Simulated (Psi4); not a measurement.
# revPBE/6-31G(d) (spherical functions) run of C2H6AlN (SMILES CC#[N+][AlH3-]), part 2 of 2

Psi4 1.11.

## Step 3: The distorted shape at the same level

c2h6aln.inp reads:

```
memory 2200 MB

molecule geom {
  0 1
  C     -1.110281     1.465580    -1.125322
  C     -0.455281     0.454780    -0.333122
  N      0.064519    -0.346420     0.295278
  Al     0.988819    -1.761020     1.409178
  H     -1.609681     2.179780    -0.468722
  H     -1.849181     0.998380    -1.778422
  H     -0.261100     2.069000    -1.825000
  H      0.427319    -3.069820     0.679878
  H      0.380219    -1.395820     2.843278
  H      2.510519    -1.354020     1.127478
  units angstrom
  symmetry c1
}

set globals {
  basis 6-31G*
  puream true
  e_convergence 1e-09
  d_convergence 1e-08
  scf_type pk
  dft_radial_points 99
  dft_spherical_points 590
}

E, wfn = gradient("revpbe", return_wfn=True)
oeprop(wfn, "DIPOLE", "MAYER_INDICES", "LOWDIN_CHARGES", title="REVPBE")
print_variables()
```

On the command line:

```bash
psi4 -n 1 c2h6aln.inp c2h6aln.out
```

c2h6aln.out:

```text
Psi4 1.11 release

gradient() will perform analytic gradient computation.

   => Loading Basis Set <=

    Name: 6-31G*
    Role: ORBITAL
    Keyword: BASIS

         ---------------------------------------------------------
                                   SCF
                              RKS Reference
                        1 Threads,   2098 MiB Core
         ---------------------------------------------------------

  ==> Geometry <==

    Molecular point group: c1
    Full point group: C1

    Geometry (in Angstrom), charge = 0, multiplicity = 1:

       Center              X                  Y                   Z               Mass
    ------------   -----------------  -----------------  -----------------  -----------------
         C           -1.228419022557     1.886500398784    -1.480632764992    12.000000000000
         C           -0.573419022557     0.875700398784    -0.688432764992    12.000000000000
         N           -0.053619022557     0.074500398784    -0.060032764992    14.003074004430
         AL           0.870680977443    -1.340099601216     1.053867235008    26.981538530000
         H           -1.727819022557     2.600700398784    -0.824032764992     1.007825032230
         H           -1.967319022557     1.419300398784    -2.133732764992     1.007825032230
         H           -0.379238022557     2.489920398784    -2.180310764992     1.007825032230
         H            0.309180977443    -2.648899601216     0.324567235008     1.007825032230
         H            0.262080977443    -0.974899601216     2.487967235008     1.007825032230
         H            2.392380977443    -0.933099601216     0.772167235008     1.007825032230

  Running in c1 symmetry.

  Rotational constants: A =      1.52166  B =      0.06655  C =      0.06646 [cm^-1]
  Rotational constants: A =  45618.20940  B =   1995.24999  C =   1992.56134 [MHz]
  Nuclear repulsion =  131.009592753373170

  Charge       = 0
  Multiplicity = 1
  Electrons    = 38
  Nalpha       = 19
  Nbeta        = 19

  ==> Algorithm <==

  SCF Algorithm Type is PK.
  DIIS enabled.
  MOM disabled.
  Fractional occupation disabled.
  Guess Type is SAD.
  Energy threshold   = 1.00e-09
  Density threshold  = 1.00e-08
  Integral threshold = 1.00e-12

  ==> Primary Basis <==

  Basis Set: 6-31G*
    Blend: 6-31G*
    Number of shells: 38
    Number of basis functions: 72
    Number of Cartesian functions: 76
    Spherical Harmonics?: true
    Max angular momentum: 2

  ==> DFT Potential <==

   => LibXC <=

    Version 7.1.2

   => Composite Functional: REVPBE <=

    revPBE GGA Exchange-Correlation Functional

    Deriv               =              1
    GGA                 =           TRUE
    Meta                =          FALSE

    Exchange Hybrid     =          FALSE
    MP2 Hybrid          =          FALSE

   => Exchange Functionals <=

    1.0000   XC_GGA_X_PBE_R

   => Correlation Functionals <=

    1.0000     XC_GGA_C_PBE

   => LibXC Density Thresholds  <==

    XC_GGA_C_PBE:  1.00E-12
    XC_GGA_X_PBE_R:  1.00E-15

   => Molecular Quadrature <=

    Radial Scheme          =       TREUTLER
    Pruning Scheme         =           NONE
    Nuclear Scheme         =       TREUTLER

    Blocking Scheme        =         OCTREE
    BS radius alpha        =              1
    Pruning alpha          =              1
    Radial Points          =             99
    Spherical Points       =            590
    Total Points           =         556900
    Total Blocks           =           3971
    Max Points             =            256
    Max Functions          =             71
    Weights Tolerance      =       1.00E-15

  ==> Integral Setup <==

  Using in-core PK algorithm.
   Calculation information:
      Number of atoms:                  10
      Number of AO shells:              38
      Number of primitives:             96
      Number of atomic orbitals:        76
      Number of basis functions:        72

      Integral cutoff                 1.00e-12
      Number of threads:                 1

  Performing in-core PK
  Using 6909012 doubles for integral storage.
  We computed 234353 shell quartets total.
  Whereas there are 274911 unique shell quartets.

  ==> DiskJK: Disk-Based J/K Matrices <==

    J tasked:                  Yes
    K tasked:                   No
    wK tasked:                  No
    Memory [MiB]:              648
    Schwarz Cutoff:          1E-12

  Cached 100.0% of DFT collocation blocks in 0.904 [GiB].

  Minimum eigenvalue in the overlap matrix is 1.3959094431E-03.
  Reciprocal condition number of the overlap matrix is 3.0866813862E-04.
    Using symmetric orthogonalization.

  ==> Pre-Iterations <==

  SCF Guess: Superposition of Atomic Densities via on-the-fly atomic UHF (no occupation information).

   -------------------------
    Irrep   Nso     Nmo
   -------------------------
     A         72      72
   -------------------------
    Total      72      72
   -------------------------

  ==> Iterations <==

                        Total Energy        Delta E     RMS |[F,P]|

   @RKS iter SAD:  -376.10724438185468   -3.76107e+02   0.00000e+00
   @RKS iter   1:  -376.55402023064994   -4.46776e-01   1.03722e-02 ADIIS/DIIS
   @RKS iter   2:  -375.80562440194717    7.48396e-01   1.88595e-02 ADIIS/DIIS
   @RKS iter   3:  -376.75581524248327   -9.50191e-01   6.23377e-03 ADIIS/DIIS
   @RKS iter   4:  -376.85058048661966   -9.47652e-02   1.42403e-03 ADIIS/DIIS
   @RKS iter   5:  -376.85614746700480   -5.56698e-03   3.17641e-04 ADIIS/DIIS
   @RKS iter   6:  -376.85649176657756   -3.44300e-04   5.26049e-05 DIIS
   @RKS iter   7:  -376.85649967694582   -7.91037e-06   1.78227e-05 DIIS
   @RKS iter   8:  -376.85650084119982   -1.16425e-06   1.28505e-06 DIIS
   @RKS iter   9:  -376.85650084903494   -7.83513e-09   3.37296e-07 DIIS
   @RKS iter  10:  -376.85650084946093   -4.25985e-10   5.14138e-08 DIIS
   @RKS iter  11:  -376.85650084947429   -1.33582e-11   1.04893e-08 DIIS
   @RKS iter  12:  -376.85650084947440   -1.13687e-13   3.40612e-09 DIIS
  Energy and wave function converged.

  ==> Post-Iterations <==

   Electrons on quadrature grid:
      Ntotal   =   38.0000004035 ; deviation = 4.035e-07

    Orbital Energies [Eh]
    ---------------------

    Doubly Occupied:

       1A    -55.337799     2A    -14.075755     3A    -10.013452
       4A    -10.002424     5A     -3.879538     6A     -2.481170
       7A     -2.474449     8A     -2.474439     9A     -0.897936
      10A     -0.748420    11A     -0.512149    12A     -0.459816
      13A     -0.451319    14A     -0.441042    15A     -0.357128
      16A     -0.353338    17A     -0.295899    18A     -0.216132
      19A     -0.216012

    Virtual:

      20A     -0.066887    21A     -0.057092    22A      0.004841
      23A      0.030768    24A      0.074964    25A      0.086927
      26A      0.087445    27A      0.099973    28A      0.108834
      29A      0.126160    30A      0.159844    31A      0.218120
      32A      0.218218    33A      0.225034    34A      0.285869
      35A      0.438808    36A      0.443800    37A      0.490341
      38A      0.496281    39A      0.555780    40A      0.558395
      41A      0.573229    42A      0.616391    43A      0.616499
      44A      0.654747    45A      0.673937    46A      0.726073
      47A      0.744348    48A      0.801812    49A      0.869772
      50A      0.871020    51A      0.963048    52A      1.041749
      53A      1.067069    54A      1.067244    55A      1.286238
      56A      1.306434    57A      1.308488    58A      1.375370
      59A      1.379801    60A      1.394802    61A      1.552407
      62A      1.755690    63A      1.766825    64A      1.823192
      65A      1.824651    66A      1.975477    67A      2.095986
      68A      2.096972    69A      2.617851    70A      2.622215
      71A      2.809407    72A      3.157030

    Final Occupation by Irrep:
              A
    DOCC [    19 ]
    NA   [    19 ]
    NB   [    19 ]

  @RKS Final Energy:  -376.85650084947440

   => Energetics <=

    Nuclear Repulsion Energy =            131.0095927533731697
    One-Electron Energy =                -776.7392735104912163
    Two-Electron Energy =                 307.3112371151113393
    DFT Exchange-Correlation Energy =     -38.4380572074676152
    Empirical Dispersion Energy =           0.0000000000000000
    VV10 Nonlocal Energy =                  0.0000000000000000
    Total Energy =                       -376.8565008494744006

Computation Completed

Properties will be evaluated at   0.000000,   0.000000,   0.000000 [a0]

Properties computed using the SCF density matrix

 Multipole Moments:

 ------------------------------------------------------------------------------------
     Multipole            Electronic (a.u.)      Nuclear  (a.u.)        Total (a.u.)
 ------------------------------------------------------------------------------------

 L = 1.  Multiply by 2.5417464519 to convert [e a0] to [Debye]
 Dipole X            :          0.4064494           -1.8486092           -1.4421598
 Dipole Y            :         -0.8527521            3.0735170            2.2207649
 Dipole Z            :          0.6888956           -2.4334439           -1.7445483
 Magnitude           :                                                    3.1709731

 ------------------------------------------------------------------------------------

	total time  =         11 seconds =       0.18 minutes

         ------------------------------------------------------------
                                   SCF GRAD
         ------------------------------------------------------------

  ==> Geometry <==

    Molecular point group: c1
    Full point group: C1

    Geometry (in Angstrom), charge = 0, multiplicity = 1:

       Center              X                  Y                   Z               Mass
    ------------   -----------------  -----------------  -----------------  -----------------
         C           -1.228419022557     1.886500398784    -1.480632764992    12.000000000000
         C           -0.573419022557     0.875700398784    -0.688432764992    12.000000000000
         N           -0.053619022557     0.074500398784    -0.060032764992    14.003074004430
         AL           0.870680977443    -1.340099601216     1.053867235008    26.981538530000
         H           -1.727819022557     2.600700398784    -0.824032764992     1.007825032230
         H           -1.967319022557     1.419300398784    -2.133732764992     1.007825032230
         H           -0.379238022557     2.489920398784    -2.180310764992     1.007825032230
         H            0.309180977443    -2.648899601216     0.324567235008     1.007825032230
         H            0.262080977443    -0.974899601216     2.487967235008     1.007825032230
         H            2.392380977443    -0.933099601216     0.772167235008     1.007825032230

  Nuclear repulsion =  131.009592753373170

  ==> Basis Set <==

  Basis Set: 6-31G*
    Blend: 6-31G*
    Number of shells: 38
    Number of basis functions: 72
    Number of Cartesian functions: 76
    Spherical Harmonics?: true
    Max angular momentum: 2

  ==> DirectJKGrad: Integral-Direct SCF Gradients <==

    Gradient:                    1
    J tasked:                  Yes
    K tasked:                   No
    wK tasked:                  No
    Integrals threads:           1
    Schwarz Cutoff:          1E-12

  ==> DFT Potential <==

   => LibXC <=

    Version 7.1.2

   => Composite Functional: REVPBE <=

    revPBE GGA Exchange-Correlation Functional

    Deriv               =              1
    GGA                 =           TRUE
    Meta                =          FALSE

    Exchange Hybrid     =          FALSE
    MP2 Hybrid          =          FALSE

   => Exchange Functionals <=

    1.0000   XC_GGA_X_PBE_R

   => Correlation Functionals <=

    1.0000     XC_GGA_C_PBE

   => LibXC Density Thresholds  <==

    XC_GGA_C_PBE:  1.00E-12
    XC_GGA_X_PBE_R:  1.00E-15

   => Molecular Quadrature <=

    Radial Scheme          =       TREUTLER
    Pruning Scheme         =           NONE
    Nuclear Scheme         =       TREUTLER

    Blocking Scheme        =         OCTREE
    BS radius alpha        =              1
    Pruning alpha          =              1
    Radial Points          =             99
    Spherical Points       =            590
    Total Points           =         556900
    Total Blocks           =           3971
    Max Points             =            256
    Max Functions          =             71
    Weights Tolerance      =       1.00E-15

  -Total Gradient:
     Atom            X                  Y                   Z
    ------   -----------------  -----------------  -----------------
       1       -0.041716487867    -0.029980162986     0.034764874271
       2        0.022444261857    -0.038438682037     0.030602015177
       3       -0.026724021916     0.041263192775    -0.032408533856
       4       -0.001202128528     0.002083980281    -0.001613604187
       5        0.002159611658    -0.007290997920    -0.002572796430
       6        0.003852270991     0.001240273235     0.006872358886
       7        0.042452604560     0.029272301093    -0.034180968941
       8        0.001675204056     0.004131767903     0.002193381675
       9        0.001814321165    -0.001057038195    -0.004496113839
      10       -0.004753935394    -0.001226853785     0.000841136053

	total time  =          3 seconds =       0.05 minutes

Properties will be evaluated at   0.000000,   0.000000,   0.000000 [a0]

Properties computed using the REVPBE density matrix

 Multipole Moments:

 ------------------------------------------------------------------------------------
     Multipole            Electronic (a.u.)      Nuclear  (a.u.)        Total (a.u.)
 ------------------------------------------------------------------------------------

 L = 1.  Multiply by 2.5417464519 to convert [e a0] to [Debye]
 Dipole X            :          0.4064494           -1.8486092           -1.4421598
 Dipole Y            :         -0.8527521            3.0735170            2.2207649
 Dipole Z            :          0.6888956           -2.4334439           -1.7445483
 Magnitude           :                                                    3.1709731

 ------------------------------------------------------------------------------------
  Lowdin Charges: (a.u.)
   Center  Symbol    Alpha    Beta     Spin     Total
       1     C     3.18255  3.18255  0.00000 -0.36509
       2     C     2.94816  2.94816  0.00000  0.10368
       3     N     3.47141  3.47141  0.00000  0.05717
       4    AL     6.55062  6.55062  0.00000 -0.10124
       5     H     0.40679  0.40679  0.00000  0.18642
       6     H     0.40680  0.40680  0.00000  0.18640
       7     H     0.40910  0.40910  0.00000  0.18180
       8     H     0.54160  0.54160  0.00000 -0.08321
       9     H     0.54157  0.54157  0.00000 -0.08315
      10     H     0.54139  0.54139  0.00000 -0.08277

  Total alpha = 19.00000, Total beta = 19.00000, Total charge =  0.00000

  Mayer Bond Indices:

  Irrep: 1 Size: 10 x 10

                 1                   2                   3                   4                   5

    1     0.00000000000000     1.04774311936922     0.02166570815913     0.00483818769956     0.89284695654381
    2     1.04774311936922     0.00000000000000     2.58168370859303     0.02896127999489    -0.00166437393813
    3     0.02166570815913     2.58168370859303     0.00000000000000     0.47524486197015     0.02159868217364
    4     0.00483818769956     0.02896127999489     0.47524486197015     0.00000000000000     0.00052122903771
    5     0.89284695654381    -0.00166437393813     0.02159868217364     0.00052122903771     0.00000000000000
    6     0.89286692761933    -0.00165872349746     0.02160351172320     0.00051920966046    -0.00919626006036
    7     0.90335680674999    -0.00229585445004     0.03254465498907     0.00093744524964    -0.00586648646659
    8     0.00049357228070     0.01684584063413     0.00513775462511     0.93345097802069     0.00038621230518
    9     0.00049338520837     0.01691198532752     0.00520979399106     0.93315418635104     0.00134095129373
   10     0.00039416942888     0.01708681635215     0.00540565070738     0.93237923990184     0.00005724213987

                 6                   7                   8                   9                  10

    1     0.89286692761933     0.90335680674999     0.00049357228070     0.00049338520837     0.00039416942888
    2    -0.00165872349746    -0.00229585445004     0.01684584063413     0.01691198532752     0.01708681635215
    3     0.02160351172320     0.03254465498907     0.00513775462511     0.00520979399106     0.00540565070738
    4     0.00051920966046     0.00093744524964     0.93345097802069     0.93315418635104     0.93237923990184
    5    -0.00919626006036    -0.00586648646659     0.00038621230518     0.00134095129373     0.00005724213987
    6     0.00000000000000    -0.00586837643170     0.00137012873539     0.00010166120589     0.00031080014403
    7    -0.00586837643170     0.00000000000000     0.00015396572058     0.00065927879970     0.00238606889461
    8     0.00137012873539     0.00015396572058     0.00000000000000     0.00726143998743     0.00721032499580
    9     0.00010166120589     0.00065927879970     0.00726143998743     0.00000000000000     0.00716980009803
   10     0.00031080014403     0.00238606889461     0.00721032499580     0.00716980009803     0.00000000000000

  Atomic Valences:

 #  #
 Irrep: 1
      1:    3.764698833058990
      2:    3.703613798385299
      3:    3.170094326931772
      4:    3.310006617885974
      5:    0.900024153028863
      6:    0.900048879098770
      7:    0.926007503055249
      8:    0.972310217305019
      9:    0.972302482262750
     10:    0.972400112662592

  Variable Map:
  ----------------------------------------------------------------------------
  "CURRENT ENERGY"              =>    -376.856500849474
  "CURRENT REFERENCE ENERGY"    =>    -376.856500849474
  "DD SOLVATION ENERGY"         =>       0.000000000000
  "DFT FUNCTIONAL TOTAL ENERGY" =>    -376.856500849474
  "DFT TOTAL ENERGY"            =>    -376.856500849474
  "DFT VV10 ENERGY"             =>       0.000000000000
  "DFT XC ENERGY"               =>     -38.438057207468
  "GRID ELECTRONS ALPHA"        =>      19.000000201774
  "GRID ELECTRONS BETA"         =>      19.000000201774
  "GRID ELECTRONS TOTAL"        =>      38.000000403548
  "NUCLEAR REPULSION ENERGY"    =>     131.009592753373
  "ONE-ELECTRON ENERGY"         =>    -776.739273510491
  "PCM POLARIZATION ENERGY"     =>       0.000000000000
  "PE ENERGY"                   =>       0.000000000000
  "SCF ITERATION ENERGY"        =>    -376.856500849474
  "SCF ITERATIONS"              =>      12.000000000000
  "SCF TOTAL ENERGY"            =>    -376.856500849474
  "TWO-ELECTRON ENERGY"         =>     307.311237115111
  "XC GRID RADIAL POINTS"       =>      99.000000000000
  "XC GRID SPHERICAL POINTS"    =>     590.000000000000
  "XC GRID TOTAL POINTS"        =>  556900.000000000000

  Array Variable Map:
  ----------------------------------------------------------------------------
  "CURRENT DIPOLE"              =>      -1.442159787771 ... -1.744548285509 1 by 3
  "CURRENT GRADIENT"            =>      -0.041716487867 ... 0.000841136053 10 by 3
  "DFT TOTAL GRADIENT"          =>      -0.041716487867 ... 0.000841136053 10 by 3
  "REVPBE DIPOLE"               =>      -1.442159787771 ... -1.744548285509 1 by 3
  "SCF DIPOLE"                  =>      -1.442159787771 ... -1.744548285509 1 by 3
  "SCF TOTAL ENERGIES"          =>    -376.107244381855 ... -376.856500849474 1 by 13
  "SCF TOTAL GRADIENT"          =>      -0.041716487867 ... 0.000841136053 10 by 3

    Psi4 run time: 0:00:14.33
```

Run time: 16 s. Hardware: 1 thread of Intel Xeon 6975P-C (Granite Rapids), shared host; peak memory 1.2 GiB.

## Step 4: Summary of results

This closing draws on all 2 parts.

At revPBE/6-31G* (spherical functions):

| quantity | value |
| --- | --- |
| first shape: total energy | -376.86662 Eh |
| first shape: dipole moment | 8.09 D |
| first shape: HOMO energy | -5.87 eV |
| first shape: LUMO energy | -1.56 eV |
| first shape: HOMO–LUMO gap | 4.32 eV |
| first shape: largest force on an atom | 2.960 eV/Å |
| distorted shape: total energy | -376.85650 Eh |
| distorted shape: dipole moment | 8.06 D |
| distorted shape: HOMO energy | -5.88 eV |
| distorted shape: LUMO energy | -1.82 eV |
| distorted shape: HOMO–LUMO gap | 4.06 eV |
| distorted shape: largest force on an atom | 3.190 eV/Å |
| energy change with the C1–H7 bond stretched from 1.091 to 1.255 Å | 0.275 eV |

With the C1–H7 bond stretched from 1.091 to 1.255 Å the energy rises by 0.28 eV (6.3 kcal/mol). The first shape isn't relaxed at this level, so the change isn't measured from a minimum. The largest force (first shape) is 2.96 eV/Å: the shape isn't a stationary point for this species at this level.
